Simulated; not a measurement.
# CH7BFNSi: molecular dynamics, part 3 of 3

Aim: follow the molecule's vibrations and see whether its bonds hold. The start is relaxed first. Runs: 166 steps of 0.5 fs under a Langevin thermostat at 300 K; 40 steps of 3 fs at constant energy, with velocities drawn for 200 K; 166 steps of 0.25 fs at constant energy, with velocities drawn for 200 K. SMILES of the start: NC[SiH2]BF.

RKS PBE-D4/6-31G. The steps go on from the part before.

## (11) More of the same log: dynamics from the start

Output, continued, cut to the lines that bear on the results:

```text
md step    83: t =    20.75 fs  T =   109.9 K  F+E_penalty+E_count = -13898.32984661 eV  E_kin = 0.142108 eV  conserved = -13898.18773834 eV  (13 SCF iters)
[...]
md step   104: t =    26.00 fs  T =   121.0 K  F+E_penalty+E_count = -13898.34414720 eV  E_kin = 0.156400 eV  conserved = -13898.18774765 eV  (13 SCF iters)
[...]
Atom 9 at     1.964509    -0.508602     0.221033 Å, force     0.020222    -0.117540    -0.089303 eV/Å
Atom 10 at     0.157610    -1.749622     1.325666 Å, force     0.100836     0.278075    -0.400804 eV/Å
Atom 11 at     0.438070    -2.919504    -2.025897 Å, force    -0.076010     0.100806    -0.018734 eV/Å
Dipole moment:    -0.024537     0.272281    -0.023844 e Å
Checks for a lower state left out: stability, starts, cluster_reference, orbital_swaps, neighbouring_geometries, increment
```

Run time: 6.4 min. Hardware: 1 thread of Arm Neoverse V1, shared host; peak memory 0.1 GiB.

## (12) The trajectory

The trajectory, every 9 steps (energies from step 0):

```tsv
time (fs)	T (K)	potential energy change (meV/atom)	total energy change (meV/atom)
0.0	200	0.0	0.00
2.2	168	3.5	0.01
4.5	125	8.1	0.01
6.8	99	10.9	0.01
9.0	97	11.1	0.01
11.2	104	10.3	0.01
13.5	126	8.0	0.01
15.8	134	7.2	0.01
18.0	123	8.3	0.01
20.2	109	9.8	0.01
22.5	122	8.4	0.00
24.8	121	8.5	0.01
27.0	126	8.0	0.01
29.2	139	6.6	0.01
31.5	146	5.8	0.00
33.8	118	8.8	0.01
36.0	82	12.7	0.01
38.2	78	13.2	0.01
40.5	92	11.7	0.01
41.5	101	10.7	0.01
```

time (fs), T (K) and a bar:
```
      0.0        200 ##############################
      1.8        178 #########################
      3.5        142 ################
      5.5        111 ########
      7.2         97 #####
      9.0         97 #####
     10.8        102 ######
     12.8        118 ##########
     14.5        132 #############
     16.2        133 ##############
     18.0        123 ###########
     19.8        110 ########
     21.8        116 ##########
     23.5        124 ############
     25.2        120 ###########
     27.0        126 ############
     28.8        136 ##############
     30.8        146 #################
     32.5        139 ###############
     34.2        108 #######
     36.0         82 #
     38.0         77 
     39.8         85 ##
     41.5        101 ######
```

## (13) Positions and forces

Positions (Å) and forces (eV/Å):

```xyz
12
time_fs=5.2 T=114 dE=0.1110
N     0.121    1.657    1.343    0.577    1.265    1.099
C    -0.525    0.877    0.363   -0.427   -1.503   -1.224
Si    0.488   -0.813    0.068   -0.328    1.114   -0.095
B    -0.104   -1.809   -1.555    0.089   -0.261   -0.661
F    -0.643   -1.127   -2.643    0.070   -0.200    0.320
H     1.066    2.012    1.172   -0.231   -0.240   -0.118
H    -0.481    2.353    1.780    0.139    0.131    0.224
H    -1.526    0.585    0.729    0.024   -0.156    0.133
H    -0.743    1.335   -0.633    0.265    0.088   -0.078
H     1.944   -0.418   -0.157    0.003    0.020   -0.007
H     0.455   -1.663    1.280    0.005   -0.338    0.502
H     0.069   -3.001   -1.691   -0.186    0.081   -0.095
12
time_fs=10.5 T=101 dE=0.1285
N     0.115    1.670    1.347   -0.246    0.685    0.919
C    -0.517    0.884    0.344   -0.235   -1.226   -0.601
Si    0.488   -0.826    0.066   -0.383    0.778    1.070
B    -0.085   -1.789   -1.556    0.122   -0.338   -0.857
F    -0.660   -1.130   -2.637    0.036   -0.154    0.318
H     1.044    2.018    1.188    0.502    0.121   -0.165
H    -0.500    2.334    1.817    0.204    0.065    0.111
H    -1.514    0.591    0.733    0.081   -0.102   -0.182
H    -0.704    1.365   -0.649    0.126   -0.090    0.025
H     1.963   -0.482   -0.132   -0.040    0.022    0.022
H     0.410   -1.735    1.331    0.045    0.383   -0.499
H     0.171   -2.956   -1.703   -0.211   -0.143   -0.163
12
time_fs=15.5 T=134 dE=0.0856
N     0.110    1.695    1.365    0.646   -0.293   -0.422
C    -0.512    0.867    0.314    0.667    0.013    0.744
Si    0.485   -0.831    0.073   -0.197    0.878    0.533
B    -0.064   -1.778   -1.576    0.232   -0.623   -0.483
F    -0.675   -1.135   -2.628   -0.137    0.118   -0.039
H     1.066    2.026    1.175   -0.549   -0.096    0.156
H    -0.478    2.341    1.882   -0.048    0.087   -0.071
H    -1.497    0.570    0.702   -0.297   -0.046   -0.203
H    -0.637    1.376   -0.665   -0.118   -0.132   -0.086
H     1.974   -0.536   -0.104   -0.038    0.064    0.029
H     0.375   -1.735    1.293   -0.010    0.097   -0.057
H     0.218   -2.939   -1.752   -0.150   -0.067   -0.100
12
time_fs=20.8 T=110 dE=0.1165
N     0.110    1.715    1.378   -0.749   -1.185   -0.756
C    -0.497    0.848    0.298    0.196    0.744    1.116
Si    0.480   -0.828    0.085    0.087    0.722   -0.389
B    -0.036   -1.781   -1.607    0.196   -0.613    0.059
F    -0.693   -1.138   -2.618   -0.269    0.360   -0.346
H     1.040    2.036    1.183    0.581    0.245   -0.063
H    -0.460    2.356    1.925   -0.181   -0.137   -0.289
H    -1.522    0.545    0.616    0.256    0.229   -0.078
H    -0.590    1.354   -0.693   -0.043   -0.096    0.110
H     1.976   -0.576   -0.067    0.018    0.113    0.046
H     0.335   -1.722    1.252   -0.094   -0.364    0.573
H     0.230   -2.940   -1.827    0.004   -0.017    0.018
12
time_fs=26.0 T=121 dE=0.1022
N     0.105    1.716    1.377    0.246   -0.709   -0.795
C    -0.475    0.845    0.304    0.320    0.855    0.405
Si    0.476   -0.820    0.094    0.169   -0.639    0.290
B    -0.005   -1.798   -1.639   -0.149   -0.113    0.230
F    -0.714   -1.136   -2.614   -0.087    0.232   -0.171
H     1.054    2.073    1.194   -0.558   -0.209    0.095
H    -0.491    2.349    1.904   -0.150   -0.078   -0.222
H    -1.515    0.567    0.523   -0.166    0.067    0.457
H    -0.551    1.314   -0.703    0.164    0.175   -0.024
H     1.980   -0.588   -0.017   -0.013    0.109    0.093
H     0.277   -1.768    1.314    0.079    0.370   -0.430
H     0.244   -2.948   -1.899    0.145   -0.060    0.073
12
time_fs=31.0 T=146 dE=0.0694
N     0.099    1.703    1.363   -0.554   -0.305    0.209
C    -0.450    0.859    0.318   -0.489    0.124   -0.672
Si    0.474   -0.817    0.105    0.252   -0.772   -0.135
B     0.022   -1.817   -1.663   -0.427    0.345    0.162
F    -0.736   -1.132   -2.611    0.265   -0.156    0.190
H     1.016    2.088    1.215    0.452    0.142   -0.077
H    -0.554    2.324    1.832    0.039    0.077    0.022
H    -1.518    0.612    0.525    0.334    0.097    0.186
H    -0.482    1.310   -0.709    0.009    0.127    0.127
H     1.982   -0.573    0.052   -0.048    0.069    0.064
H     0.236   -1.747    1.300    0.063    0.118   -0.154
H     0.288   -2.964   -1.951    0.104    0.132    0.079
12
time_fs=36.2 T=80 dE=0.1550
N     0.088    1.687    1.352    0.543    1.010    1.274
C    -0.432    0.875    0.318   -0.229   -0.555   -1.321
Si    0.474   -0.819    0.114    0.264   -0.249   -0.917
B     0.041   -1.829   -1.685   -0.443    0.825    0.274
F    -0.755   -1.129   -2.606    0.462   -0.440    0.362
H     1.012    2.108    1.229   -0.218   -0.156    0.035
H    -0.606    2.316    1.760    0.341    0.105    0.148
H    -1.476    0.672    0.574   -0.362   -0.222   -0.224
H    -0.412    1.338   -0.695   -0.287    0.055   -0.149
H     1.973   -0.540    0.139    0.004   -0.001   -0.020
H     0.204   -1.708    1.265   -0.099   -0.452    0.554
H     0.361   -2.954   -1.987    0.022    0.079   -0.016
12
time_fs=41.5 T=101 dE=0.1283
N     0.084    1.686    1.363    0.514    0.472    0.750
C    -0.421    0.881    0.292   -0.825   -0.263   -0.590
Si    0.476   -0.826    0.116   -0.036   -0.654   -0.038
B     0.049   -1.821   -1.700   -0.089    0.702    0.451
F    -0.767   -1.133   -2.596    0.311   -0.358    0.233
H     1.002    2.107    1.245    0.154   -0.098   -0.029
H    -0.593    2.343    1.732   -0.055    0.219    0.245
H    -1.484    0.686    0.564    0.176   -0.158   -0.465
H    -0.408    1.378   -0.709   -0.196   -0.123   -0.050
H     1.964   -0.509    0.221    0.020   -0.117   -0.089
H     0.158   -1.750    1.326    0.101    0.278   -0.401
H     0.438   -2.920   -2.026   -0.076    0.101   -0.019
```

On run 3: The temperature starts at 200 K and averages 114 K in the second half, where it ranges from 77 to 147 K; a mean near half the start is what vibrations about a minimum give, since they share energy equally between motion and strain. The total energy strays from its start by at most 0.01 meV/atom, under 0.1 % of the mean kinetic energy, so a step of 0.25 fs is short enough over this time. No bond forms or breaks.

## (14) Outcome

This closing draws on all 3 parts.

```
                                 quantity                                      value
                  relaxation of the start                   27 moves, 0.688 eV lower
                            run 1: length                        166 steps of 0.5 fs
  run 1: temperature, first and last step                              275 and 295 K
          run 1: temperature, second half              mean 280 K, from 160 to 377 K
     run 1: potential energy, second half    +27 meV/atom from this run's first step
            run 1: bonds formed or broken                                          0
                            run 2: length                           40 steps of 3 fs
  run 2: temperature, first and last step                           200 and 391002 K
          run 2: temperature, second half     mean 382993 K, from 381485 to 391002 K
     run 2: potential energy, second half  +2413 meV/atom from this run's first step
run 2: largest change of the total energy                          44787.61 meV/atom
            run 2: bonds formed or broken                                         10
                            run 3: length                       166 steps of 0.25 fs
  run 3: temperature, first and last step                              200 and 101 K
          run 3: temperature, second half               mean 114 K, from 77 to 147 K
     run 3: potential energy, second half     +9 meV/atom from this run's first step
run 3: largest change of the total energy                              0.01 meV/atom
            run 3: bonds formed or broken                                          0
```

Mean temperatures of the second halves: 280 K, none that means anything (unstable run), 114 K. Bonds changed in run 2 (an artefact of the unstable or too long step). Averages from a run of 42 fs with 12 atoms are rough. The nuclei move classically, without zero-point motion, which matters most for hydrogen. The basis is very small, so the numbers are rough.
